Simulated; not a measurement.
# NaTaO2: a trial structure relaxed

Aim: relax a trial structure of NaTaO2 and see where it ends.

Program: an electronic-structure code. Level of theory: DFT PBE, scalar-relativistic, plane waves, PAW. These are calculated values, not measurements.

### 1 Starting point

It takes space group R-3m (No. 166, trigonal). Conventional cell: a = 3.057 Å, b = 3.057 Å, c = 16.612 Å, α = 90.00°, β = 90.00°, γ = 120.00°. Around Na (site symmetry -3m) lie 6 O at 2.48 Å. Ta (site symmetry -3m) has 6 O at 2.04 Å as nearest neighbours. Around O (site symmetry 3m) lie 3 Ta at 2.04 Å and 3 Na at 2.48 Å.

As a file:

```cif
data_structure
_symmetry_space_group_name_H-M 'P 1'
_symmetry_Int_Tables_number 1
_cell_length_a 5.8119
_cell_length_b 5.8119
_cell_length_c 5.8119
_cell_angle_alpha 30.496
_cell_angle_beta 30.496
_cell_angle_gamma 30.496
_cell_volume 44.81
loop_
_atom_site_label
_atom_site_type_symbol
_atom_site_fract_x
_atom_site_fract_y
_atom_site_fract_z
_atom_site_occupancy
Na1 Na 0.00000 0.00000 0.00000 1
Ta1 Ta 0.50000 0.50000 0.50000 1
O1 O 0.77177 0.77177 0.77177 1
O2 O 0.22823 0.22823 0.22823 1
```

The cell is invented: species swapped into a database cell of KErO2 (R-3m, No. 166), with Na on the K sites and Ta on the Er sites. Lengths come from tabulated atomic sizes and are only a guess.

### 2 The guess as it stands, on a coarse mesh

Contents of input.yaml:

```yaml
crystal:
  lattice:
    - [1.52848201, 0.8824695, 5.53739306]
    - [-1.52848201, 0.8824695, 5.53739306]
    - [0.0, -1.76493899, 5.53739306]
  atoms:
    - { symbol: Na, position: [0.0, 0.0, 0.0] }
    - { symbol: Ta, position: [0.5, 0.5, 0.5] }
    - { symbol: O, position: [0.7717669, 0.7717669, 0.7717669] }
    - { symbol: O, position: [0.2282331, 0.2282331, 0.2282331] }
basis:
  ecutwfc: 420
kpoints:
  mp_grid: { grid: [6, 6, 6] }
hamiltonian:
  xc: pbe
scf:
  occupations: { method: gaussian, width: 0.1 }
  lower_state_search: "off"
output:
  forces: true
  stress: true
  eigenvalues: true
```

The run is started by

```console
> dft run input.yaml --threads 1 --pin off --max-ram 2560MiB --backend cpu --events-out ev --progress --plain --runs-dir out
```

The log of the run, shortened:

```text
Warning: RAYON_NUM_THREADS=1 ignored (pool sized by the plan → 1); use --threads N
[...]
Pseudopotentials: kind: paw
Pseudopotential: Na, paw, valence charge 9, recommended cutoff 420 eV (normal), Na.paw
Pseudopotential: Ta, paw, valence charge 13, recommended cutoff 420 eV (normal), Ta.paw
Pseudopotential: O, paw, valence charge 6, recommended cutoff 420 eV (normal), O.paw
Functional definition: PBE
[...]
Crystal: 4 atoms, lattice volume = 44.814 Å³
Basis set: ecut = 420 eV, 865 PW (Γ), FFT grids on a1−a3, a2−a3, a3, exchange–correlation on 48×48×80 points (8 copies of the dense FFT grid, shifted against one another)
Bands: 21, of which v1, the nominal top of the filled ones, is band 17 counted from 1 (16 counted from 0)
[...]
SCF converged after 6 iterations
Free energy (F): -12555.121895 eV
[...]
E sigma→0 (E₀):  -12555.119297 eV
Entropy (-TS):   -0.005197 eV (-1.299 meV/atom)
Fermi energy:    14.967032 eV
[...]
--- Forces (eV/Å), atoms counted from 1 ---
  atom   1  Na    -0.00000000     0.00000000     0.00000000
  atom   2  Ta    -0.00000000     0.00000000     0.00000000
  atom   3  O     -0.00000000    -0.00000000    -4.07018440
  atom   4  O      0.00000000     0.00000000     4.07018440
[...]
--- Stress (GPa, compression-positive) ---
       26.934715       0.000000       0.000000
        0.000000      26.934715       0.000000
        0.000000       0.000000      28.563914
  P = ⅓ Tr σ = 27.4778 GPa (274.778 kbar)
--- Band table (eV; the first three rows and the last of 32) ---
[... band rows left out ...]
[...]
```

Wall time 1.9 s (1 thread of AMD EPYC 7R43 (Zen 3), shared host); peak memory 0.38 GiB.

Read-out: pressure 27.5 GPa, largest force 4.07 eV/Å, gap on this mesh none (metal). A guess like this is first relaxed loosely on the coarse mesh.

### 3 Spin check on a coarse mesh

input.yaml: that of step 2 with these lines changed.

```diff
@@ -7,3 +7,3 @@
     - { symbol: Na, position: [0.0, 0.0, 0.0] }
-    - { symbol: Ta, position: [0.5, 0.5, 0.5] }
+    - { symbol: Ta, position: [0.5, 0.5, 0.5], spin: 1.0 }
     - { symbol: O, position: [0.7717669, 0.7717669, 0.7717669] }
@@ -23 +23,4 @@
   eigenvalues: true
+  populations: true
+magnetization:
+  spin_polarized: true
```

The run is started by

```console
> dft run input.yaml --threads 1 --pin off --max-ram 2560MiB --backend cpu --events-out ev --progress --plain --runs-dir out
```

The log of the run, shortened:

```text
[...]
SCF converged after 16 iterations
Magnetization: 0.0000 μB (17.0000 up, 17.0000 down)
Absolute magnetization: 0.0000 μB (∫|ρ↑−ρ↓|, with the PAW one-centre terms)
Spin contamination: 0.0000 ħ² per cell (⟨S²⟩ above its minimum at these occupations)
[...]
        0.000000      26.934476       0.000000
        0.000000       0.000000      28.563888
  P = ⅓ Tr σ = 27.4776 GPa (274.776 kbar)
--- Band table (eV; the first three rows and the last of 64) ---
[... band rows left out ...]
[...]
--- Löwdin populations: 4 sites ---
  site symbol       q [e]    m [muB]
     0     Na      8.3266    -0.0000
     1     Ta     12.0585     0.0000
     2      O      6.7348    -0.0000
     3      O      6.7348    -0.0000
  spilling = 0.004278 (of n_electrons = 34.000000)
```

Run time: 6.8 s. Hardware: 1 thread of AMD EPYC 7R43 (Zen 3), shared host; peak memory 0.4 GiB.

Per atom:

```tsv
atom	Löwdin electrons
Na1	8.33
Ta2	12.06
O3	6.73
O4	6.73
```

The same cell is solved with trial moments on Ta. The largest site moment that stays is 0.00 μB and the cell's total 0.00 μB. The workflow keeps spin only above 0.25 μB on a site, so the next run goes without spin.

### 4 A loose first relaxation

input.yaml: that of step 3 with these lines changed.

```diff
@@ -7,3 +7,3 @@
     - { symbol: Na, position: [0.0, 0.0, 0.0] }
-    - { symbol: Ta, position: [0.5, 0.5, 0.5], spin: 1.0 }
+    - { symbol: Ta, position: [0.5, 0.5, 0.5] }
     - { symbol: O, position: [0.7717669, 0.7717669, 0.7717669] }
@@ -23,4 +23,6 @@
   eigenvalues: true
-  populations: true
-magnetization:
-  spin_polarized: true
+relax:
+  adjacent_minimum: "off"
+  f_tol: 0.04
+  max_steps: 70
+  cell: { stress_tol: 0.4 }
```

The run is started by

```console
> dft run input.yaml --threads 1 --pin off --max-ram 2560MiB --backend cpu --events-out ev --progress --plain --runs-dir out
```

The log of the run:

```text
Warning: RAYON_NUM_THREADS=1 ignored (pool sized by the plan → 1); use --threads N
basis.fft_grid_basis auto: the FFT boxes are laid along the combinations [[1, 0, -1], [0, 1, -1], [0, 0, 1]] of the cell's own vectors, 3.057, 3.057 and 5.812 Å long. The dense box has 24×24×40 points. Along the cell's own vectors, as sized, it would have 40×40×40, 2.78 times as many. Of the 12 symmetry operations that the crystal satisfies within crystal.symmetry.tolerance (time reversal apart; of a slab, those that keep its plane) the dense box along the cell's own vectors carries 12, and the one as laid loses 8 of those. basis.fft_grid_basis: typed keeps the cell's own vectors: state it where this run's energies or levels are differenced outside the engine with another run's, or held beside a run that keeps those vectors.
Engine: dft, x86_64-unknown-linux-gnu
[... 5 set-up lines as earlier in the session ...]
  parameter kappa = 0.804
  parameter beta = 0.06672455060314922
  exchange = pbe_x(kappa = kappa, mu = beta*pi^2/3)
  correlation = pbe_c(beta = beta)
Crystal: 4 atoms, lattice volume = 44.814 Å³
Basis set: ecut = 420 eV, 865 PW (Γ), FFT grids on a1−a3, a2−a3, a3, exchange–correlation on 48×48×80 points (8 copies of the dense FFT grid, shifted against one another)
Bands: 21, of which v1, the nominal top of the filled ones, is band 17 counted from 1 (16 counted from 0)
Symmetry: 12 space group operations
Space group: R-3m (ITA 166), of the structure as read, at distance tolerance 3.6e-5 Å
k-points: 32 of 216
Non-local potential: Na, projectors of the file, l = 0: 3, l = 1: 2, l = 2: 1
Non-local potential: Ta, projectors of the file, l = 0: 3, l = 1: 2, l = 2: 2, l = 3: 1
Non-local potential: O, projectors of the file, l = 0: 2, l = 1: 2, l = 2: 1
PAW form: soft (Blöchl's): semilocal exchange-correlation on the pseudo side does not see the compensation charge
PAW one-centre angular grid: Na, 110 points (default); XC on 64 Gauss nodes
PAW one-centre angular grid: Ta, 590 points (default); XC on 64 Gauss nodes
PAW one-centre angular grid: O, 110 points (default); XC on 64 Gauss nodes
Initial density: superposition of atomic densities (neutral atoms: chi_scale 0, normalization atom), corrected by the library's trained network
Initial wavefunctions: pseudopotential atomic-orbital guess
Functional: x = pbe(κ = 0.804, μ = 0.2195149727645171), c = pbe(β = 0.06672455060314922)
SCF iter   1: F=—  HF=-12555.125041 eV  |F-HF|=—  |Δ(HF+E_count)|=         —  Δρ=6.46e-3  dr2=1.52e-2  ethr=1.77e-3  ⟨swp⟩=5.7  Hψ=3169  notcnv=0
preconditioner: auto → LDOS  [insulator: Δε(μ)=0.107 eV  Ē_g=16.401 eV  σ=0.100 eV  W_gap=0.53  n_scr=16 (ndim 8)  ℏωp=27.2 eV  f_vac=0.016  D(μ)=0.97/eV (n_scr^D=2)  ε∞_Penn≈3.7  β→1.0]
SCF iter   2: F=—  HF=-12555.122170 eV  |F-HF|=—  |Δ(HF+E_count)|=   2.87e-3  Δρ=1.75e-3  dr2=1.02e-3  ethr=4.46e-5  ⟨swp⟩=2.9  Hψ=1534  notcnv=0
SCF iter   3: F=—  HF=-12555.121919 eV  |F-HF|=—  |Δ(HF+E_count)|=   2.51e-4  Δρ=6.48e-4  dr2=1.72e-4  ethr=3.01e-6  ⟨swp⟩=2.0  Hψ=1201  notcnv=0
SCF iter   4: F=—  HF=-12555.121859 eV  |F-HF|=—  |Δ(HF+E_count)|=   5.95e-5  Δρ=1.75e-4  dr2=8.39e-6  ethr=5.06e-7  ⟨swp⟩=2.0  Hψ=1189  notcnv=0
SCF iter   5: F=—  HF=-12555.121895 eV  |F-HF|=—  |Δ(HF+E_count)|=   3.57e-5  Δρ=2.68e-5  dr2=2.26e-7  ethr=2.47e-8  ⟨swp⟩=2.0  Hψ=924  notcnv=0
SCF iter   6: F=-12555.121895 eV  HF=-12555.121895 eV  |F-HF|=5.85e-9  |Δ(HF+E_count)|=   7.91e-8  Δρ=7.79e-6  dr2=1.20e-8  ethr=2.94e-10  ⟨swp⟩=5.4  Hψ=2678  notcnv=0
SCF 1 converged in 6 iterations: F = -12555.121895 eV  dr2 = 1.20e-8
relax step   1: F+E_penalty+E_count = -12555.12189512 eV  Δ(F+E_penalty+E_count) = +0.000e0 eV  max|allowed force component| = 4.070e0 eV/Å  Δτ_max = 0.0000 Å  P = +27.478 GPa  Ω = 44.814 Å³  (6 SCF iters, dr2 threshold 1.00e-7 eV, accepted)
Crystal: 4 atoms, lattice volume = 47.448 Å³
Basis set: ecut = 420 eV, 937 PW (Γ), FFT grids on a1−a3, a2−a3, a3, exchange–correlation on 48×48×80 points (8 copies of the dense FFT grid, shifted against one another)
Initial density: handed on by an earlier stage of this run
Initial wavefunctions: those handed on with the density
iter 1 solved again at ethr=9.09e-4 eV; its pass at ethr=3.10e-3 eV (dr2=3.09e-1 eV) is discarded
SCF iter   1: F=—  HF=-12556.280887 eV  |F-HF|=—  |Δ(HF+E_count)|=         —  Δρ=2.59e-2  dr2=3.11e-1  ethr=9.09e-4  ⟨swp⟩=1.1  Hψ=4197  notcnv=0
preconditioner: auto → LDOS  [metal: Δε(μ)=0.015 eV  Ē_g=15.578 eV  σ=0.100 eV  W_gap=0.08  n_scr=16 (ndim 8)  ℏωp=26.4 eV  f_vac=0.016  D(μ)=2.15/eV (n_scr^D=22)  β→1.0]
SCF iter   2: F=—  HF=-12556.212553 eV  |F-HF|=—  |Δ(HF+E_count)|=   6.83e-2  Δρ=1.31e-2  dr2=4.62e-2  ethr=9.09e-4  ⟨swp⟩=2.1  Hψ=1267  notcnv=0
SCF iter   3: F=—  HF=-12556.203282 eV  |F-HF|=—  |Δ(HF+E_count)|=   9.27e-3  Δρ=2.38e-3  dr2=2.46e-3  ethr=1.36e-4  ⟨swp⟩=2.2  Hψ=1333  notcnv=0
SCF iter   4: F=—  HF=-12556.203566 eV  |F-HF|=—  |Δ(HF+E_count)|=   2.84e-4  Δρ=8.13e-4  dr2=3.47e-4  ethr=7.23e-6  ⟨swp⟩=2.0  Hψ=910  notcnv=0
SCF iter   5: F=—  HF=-12556.203524 eV  |F-HF|=—  |Δ(HF+E_count)|=   4.25e-5  Δρ=1.88e-4  dr2=1.73e-5  ethr=1.02e-6  ⟨swp⟩=2.0  Hψ=896  notcnv=0
SCF iter   6: F=—  HF=-12556.203524 eV  |F-HF|=—  |Δ(HF+E_count)|=   3.63e-7  Δρ=5.91e-5  dr2=1.21e-6  ethr=5.09e-8  ⟨swp⟩=2.0  Hψ=916  notcnv=0
SCF iter   7: F=-12556.203524 eV  HF=-12556.203524 eV  |F-HF|=2.05e-8  |Δ(HF+E_count)|=   3.16e-8  Δρ=1.46e-5  dr2=7.25e-8  ethr=1.18e-9  ⟨swp⟩=5.5  Hψ=2728  notcnv=0
SCF 2 converged in 7 iterations: F = -12556.203524 eV  dr2 = 7.25e-8
relax step   2: F+E_penalty+E_count = -12556.20352400 eV  Δ(F+E_penalty+E_count) = -1.082e0 eV  max|allowed force component| = 1.311e0 eV/Å  Δτ_max = 0.1453 Å  P = -1.826 GPa  Ω = 47.448 Å³  energy of the carried Pulay correction = -8.836e-3 eV  (7 SCF iters, dr2 threshold 4.00e-7 eV, accepted)
Crystal: 4 atoms, lattice volume = 44.464 Å³
Basis set: ecut = 420 eV, 867 PW (Γ), FFT grids on a1−a3, a2−a3, a3, exchange–correlation on 48×48×80 points (8 copies of the dense FFT grid, shifted against one another)
iter 1 solved again at ethr=1.03e-3 eV; its pass at ethr=3.10e-3 eV (dr2=3.52e-1 eV) is discarded
SCF iter   1: F=—  HF=-12556.438292 eV  |F-HF|=—  |Δ(HF+E_count)|=         —  Δρ=3.02e-2  dr2=3.51e-1  ethr=1.03e-3  ⟨swp⟩=1.0  Hψ=4336  notcnv=0
preconditioner: auto → LDOS  [metal: Δε(μ)=0.074 eV  Ē_g=14.995 eV  σ=0.100 eV  W_gap=0.40  n_scr=16 (ndim 8)  ℏωp=27.3 eV  f_vac=0.011  D(μ)=1.75/eV (n_scr^D=16)  β→1.0]
SCF iter   2: F=—  HF=-12556.372207 eV  |F-HF|=—  |Δ(HF+E_count)|=   6.61e-2  Δρ=1.17e-2  dr2=2.89e-2  ethr=1.03e-3  ⟨swp⟩=2.1  Hψ=1071  notcnv=0
SCF iter   3: F=—  HF=-12556.365408 eV  |F-HF|=—  |Δ(HF+E_count)|=   6.80e-3  Δρ=3.60e-3  dr2=5.97e-3  ethr=8.50e-5  ⟨swp⟩=2.0  Hψ=1433  notcnv=0
SCF iter   4: F=—  HF=-12556.364707 eV  |F-HF|=—  |Δ(HF+E_count)|=   7.01e-4  Δρ=1.16e-3  dr2=9.12e-4  ethr=1.76e-5  ⟨swp⟩=2.0  Hψ=968  notcnv=0
SCF iter   5: F=—  HF=-12556.364497 eV  |F-HF|=—  |Δ(HF+E_count)|=   2.10e-4  Δρ=3.00e-4  dr2=5.11e-5  ethr=2.68e-6  ⟨swp⟩=2.2  Hψ=1052  notcnv=0
SCF iter   6: F=—  HF=-12556.364542 eV  |F-HF|=—  |Δ(HF+E_count)|=   4.49e-5  Δρ=5.74e-5  dr2=1.23e-6  ethr=1.50e-7  ⟨swp⟩=2.2  Hψ=1097  notcnv=0
SCF iter   7: F=-12556.364542 eV  HF=-12556.364542 eV  |F-HF|=3.83e-8  |Δ(HF+E_count)|=   2.95e-7  Δρ=1.48e-5  dr2=3.29e-8  ethr=1.18e-9  ⟨swp⟩=5.9  Hψ=2717  notcnv=0
SCF 3 converged in 7 iterations: F = -12556.364542 eV  dr2 = 3.29e-8
relax step   3: F+E_penalty+E_count = -12556.36454233 eV  Δ(F+E_penalty+E_count) = -1.610e-1 eV  max|allowed force component| = 1.455e0 eV/Å  Δτ_max = 0.1762 Å  P = -4.372 GPa  Ω = 44.464 Å³  energy of the carried Pulay correction = +1.213e-3 eV  (7 SCF iters, dr2 threshold 4.00e-7 eV, accepted)
[... 11 lines left out ...]
relax step   4: F+E_penalty+E_count = -12556.46086255 eV  Δ(F+E_penalty+E_count) = -9.632e-2 eV  max|allowed force component| = 2.105e-1 eV/Å  Δτ_max = 0.0821 Å  P = -1.987 GPa  Ω = 45.362 Å³  energy of the carried Pulay correction = -1.879e-3 eV  (6 SCF iters, dr2 threshold 4.00e-7 eV, accepted)
[... 10 lines left out ...]
relax step   5: F+E_penalty+E_count = -12556.48404263 eV  Δ(F+E_penalty+E_count) = -2.318e-2 eV  max|allowed force component| = 4.442e-2 eV/Å  Δτ_max = 0.0158 Å  P = +0.548 GPa  Ω = 44.449 Å³  energy of the carried Pulay correction = +1.267e-3 eV  (6 SCF iters, dr2 threshold 4.00e-7 eV, accepted)
[... 7 lines left out ...]
relax step   6: F+E_penalty+E_count = -12556.48398940 eV  Δ(F+E_penalty+E_count) = +5.323e-5 eV  max|allowed force component| = 6.993e-4 eV/Å  Δτ_max = 0.0010 Å  P = +0.076 GPa  Ω = 44.535 Å³  energy of the carried Pulay correction = +9.670e-4 eV  (3 SCF iters, dr2 threshold 4.00e-7 eV, accepted)
[... 11 lines left out ...]
relax step   7: F+E_penalty+E_count = -12556.49259696 eV  Δ(F+E_penalty+E_count) = -8.608e-3 eV  max|allowed force component| = 1.995e-3 eV/Å  Δτ_max = 0.0000 Å  P = +0.318 GPa  Ω = 44.535 Å³  stress off target by 1.13e0 GPa  SCF on the basis re-selected at this cell (its energy is not comparable with the rows above)  (6 SCF iters)
[... 10 lines left out ...]
relax step   8: F+E_penalty+E_count = -12556.49312239 eV  Δ(F+E_penalty+E_count) = -5.254e-4 eV  max|allowed force component| = 7.719e-3 eV/Å  Δτ_max = 0.0024 Å  P = +0.079 GPa  Ω = 44.633 Å³  energy of the carried Pulay correction = -3.439e-4 eV  (4 SCF iters, dr2 threshold 4.00e-7 eV, accepted)
iter 1 solved again at ethr=8.92e-9 eV; its pass at ethr=3.10e-3 eV (dr2=3.03e-6 eV) is discarded
SCF iter   1: F=—  HF=-12556.493294 eV  |F-HF|=—  |Δ(HF+E_count)|=         —  Δρ=1.72e-4  dr2=4.57e-7  ethr=8.92e-9  ⟨swp⟩=3.7  Hψ=5178  notcnv=0
preconditioner: auto → LDOS  [metal: Δε(μ)=0.055 eV  Ē_g=15.632 eV  σ=0.100 eV  W_gap=0.30  n_scr=16 (ndim 8)  ℏωp=27.2 eV  f_vac=0.029  D(μ)=1.78/eV (n_scr^D=16)  β→1.0]
SCF iter   2: F=—  HF=-12556.493399 eV  |F-HF|=—  |Δ(HF+E_count)|=   1.05e-4  Δρ=1.50e-5  dr2=8.34e-8  ethr=1.34e-9  ⟨swp⟩=2.0  Hψ=1186  notcnv=0
SCF iter   3: F=—  HF=-12556.493399 eV  |F-HF|=—  |Δ(HF+E_count)|=   1.36e-8  Δρ=7.05e-6  dr2=9.93e-9  ethr=2.45e-10  ⟨swp⟩=2.0  Hψ=1186  notcnv=0
SCF iter   4: F=-12556.493399 eV  HF=-12556.493399 eV  |F-HF|=1.14e-8  |Δ(HF+E_count)|=   1.49e-8  Δρ=2.30e-6  dr2=8.36e-10  ethr=7.53e-12  ⟨swp⟩=5.0  Hψ=2688  notcnv=0
SCF 9 converged in 4 iterations: F = -12556.493399 eV  dr2 = 8.36e-10
relax step   9: F+E_penalty+E_count = -12556.49339937 eV  Δ(F+E_penalty+E_count) = -2.770e-4 eV  max|allowed force component| = 7.972e-3 eV/Å  Δτ_max = 0.0000 Å  P = +0.092 GPa  Ω = 44.633 Å³  stress off target by 1.35e-1 GPa  SCF on the basis re-selected at this cell (its energy is not comparable with the rows above)  (4 SCF iters)
basis re-selected at this cell: Δ(F+E_penalty+E_count) = -2.770e-4 eV, ΔP = +0.013 GPa vs the last step (what re-selecting the basis moved, of the pressure what is left beyond the Pulay correction that the steps carried, after the strain that the cell walked since its last selection, with what the two solves' SCF thresholds leave and, on support functions, any second-order correction that the steps lacked; it is no measure of the basis error at this ecutwfc). This SCF's stress stands 1.35e-1 GPa from its target on what of the cell is left free (relax.cell.stress_tol is 4.00e-1 GPa) and its largest allowed force component is 7.97e-3 eV/Å (relax.f_tol is 4.00e-2 eV/Å): within both
SCF converged after 4 iterations
Free energy (F): -12556.493399 eV
Harris-Foulkes:  -12556.493399 eV  (|F-HF|=1.14e-8)
Internal energy: -12556.484515 eV  (E = F + TS)
E sigma→0 (E₀):  -12556.488957 eV
Entropy (-TS):   -0.008884 eV (-2.221 meV/atom)
Fermi energy:    13.517822 eV
--- Per-component energies (eV) ---
  E_band       = -289.802773
  E_kinetic    = 840.859796
  E_local      = -2270.183862  (includes V_loc(G=0)·N_el)
  E_nonlocal   = 225.846241
  E_hartree    = 791.313539
  E_xc         = -406.868785
  E_vxc        = -444.997031  (∫ρ·V_xc dr)
  E_paw        = -8975.865279  (= ΣΔE_a)
  E_vpaw       = -223.959501  (= ΣTr[D̂ρ^β])
  E_aug_tail   = 0.005079  (compensation charges beyond the density's cutoff)
  E_ewald      = -2761.591243
  E_smearing   = -0.008884  (= −TS)
  E_closure    = 0.000000  (closes the sum)
  Σ components = -12556.493399   (vs F -12556.493399, Δ=0.00e0)
--- Forces (eV/Å), atoms counted from 1 ---
  atom   1  Na     0.00000000     0.00000000    -0.00000000
  atom   2  Ta     0.00000000     0.00000000     0.00000000
  atom   3  O      0.00000000     0.00000000     0.00797232
  atom   4  O      0.00000000    -0.00000000    -0.00797232
  max |Σ_I F_I| component: 1.73e-18 eV/Å
--- Stress (GPa, compression-positive) ---
        0.070605       0.000000       0.000000
        0.000000       0.070605       0.000000
        0.000000       0.000000       0.134916
  P = ⅓ Tr σ = 0.0920 GPa (0.920 kbar)
--- Band table (eV; the first three rows and the last of 32) ---
  k-point 0: bands = ["-55.3818", "-38.8409", "-22.0511", "-21.4881", "-21.4881", "-10.8162", "-10.6696", "-10.6696", "-7.0092", "-5.7464", "5.1426", "8.1732", "8.1732", "8.9210", "9.9959", "9.9959", "12.6565", "14.2214", "14.2214", "15.3133", "17.7110"]
  k-point 1: bands = ["-55.3630", "-38.8333", "-21.9938", "-21.7569", "-21.5451", "-10.7880", "-10.7519", "-10.6846", "-6.6610", "-5.8367", "5.7815", "7.3761", "8.2989", "8.5437", "9.2570", "9.6564", "12.9353", "13.8628", "14.9090", "16.3062", "17.6505"]
  k-point 2: bands = ["-55.3253", "-38.8182", "-22.2642", "-21.8750", "-21.6570", "-10.9099", "-10.7263", "-10.7146", "-6.1999", "-5.7904", "6.1964", "6.6640", "7.6404", "8.1854", "8.6733", "9.4198", "12.0889", "15.6153", "16.6401", "17.1087", "18.5633"]
  k-point 31: bands = ["-55.3818", "-38.8409", "-22.0505", "-21.4881", "-21.4881", "-10.8416", "-10.6696", "-10.6696", "-6.7790", "-5.9799", "5.6613", "7.8332", "8.2031", "8.2031", "9.9413", "9.9413", "13.4155", "14.2390", "14.2390", "16.2981", "17.4434"]
--- Relaxed structure (7 steps of the walk, 7 accepted, 2 SCFs on fresh bases) ---
  F+E_penalty+E_count = -12556.49339937 eV   max|allowed force component| = 7.972e-3 eV/Å   (the final SCF, on the basis selected at the relaxed cell)
  cell:  # Å, volume = 44.6335 Å³
    - [1.469966991724376, 0.84868584016666, 5.962866752984663]
    - [-1.469966991724376, 0.84868584016666, 5.962866752984663]
    - [2.7672940107306714e-34, -1.697371674949139, 5.962866753750986]
  atoms:
    - { symbol: Na, position: [-2.1863942353076495e-19, -2.186394235307688e-19, -2.1863942322763344e-19] }
    - { symbol: Ta, position: [0.5, 0.5, 0.5] }
    - { symbol: O, position: [0.756486552485036, 0.756486552485036, 0.7564865524850362] }
    - { symbol: O, position: [0.24351344751496382, 0.24351344751496382, 0.24351344751496384] }
```

Run time: 19 s. Hardware: 1 thread of AMD EPYC 7R43 (Zen 3), shared host; peak memory 0.4 GiB.

Step by step:

| step | energy from step 1 (eV/cell) | largest force component (eV/Å) | pressure (GPa) | volume (Å³) |
| --- | --- | --- | --- | --- |
| 1 | 0.0000 | 4.0702 | 27.48 | 44.81 |
| 2 | -1.0816 | 1.3113 | -1.83 | 47.45 |
| 3 | -1.2426 | 1.4553 | -4.37 | 44.46 |
| 4 | -1.3390 | 0.2105 | -1.99 | 45.36 |
| 5 | -1.3621 | 0.0444 | 0.55 | 44.45 |
| 6 | -1.3621 | 0.0007 | 0.08 | 44.54 |
| 7 | -1.3707 | 0.0020 | 0.32 | 44.54 |
| 8 | -1.3712 | 0.0077 | 0.08 | 44.63 |
| 9 | -1.3715 | 0.0080 | 0.09 | 44.63 |

Step 1 is the start. Steps 7, 9 each repeat the geometry before them on a plane-wave basis chosen anew, so the energy can jump there without any move.

Lengths and angles in the start's conventional setting:

|  | before | after | change |
| --- | --- | --- | --- |
| a (Å) | 3.057 | 2.940 | -3.8 % |
| b (Å) | 3.057 | 2.940 | -3.8 % |
| c (Å) | 16.612 | 17.889 | +7.7 % |
| volume (Å³/atom) | 11.20 | 11.16 | -0.4 % |
| shortest distance (Å) | 2.040 | 2.184 | +7.1 % |
| space group (0.01 Å) | R-3m | R-3m | same |

Forces and stress were held to the start's 12 operations: a distortion of lower symmetry was not tested.

[end of part 1 of 2]
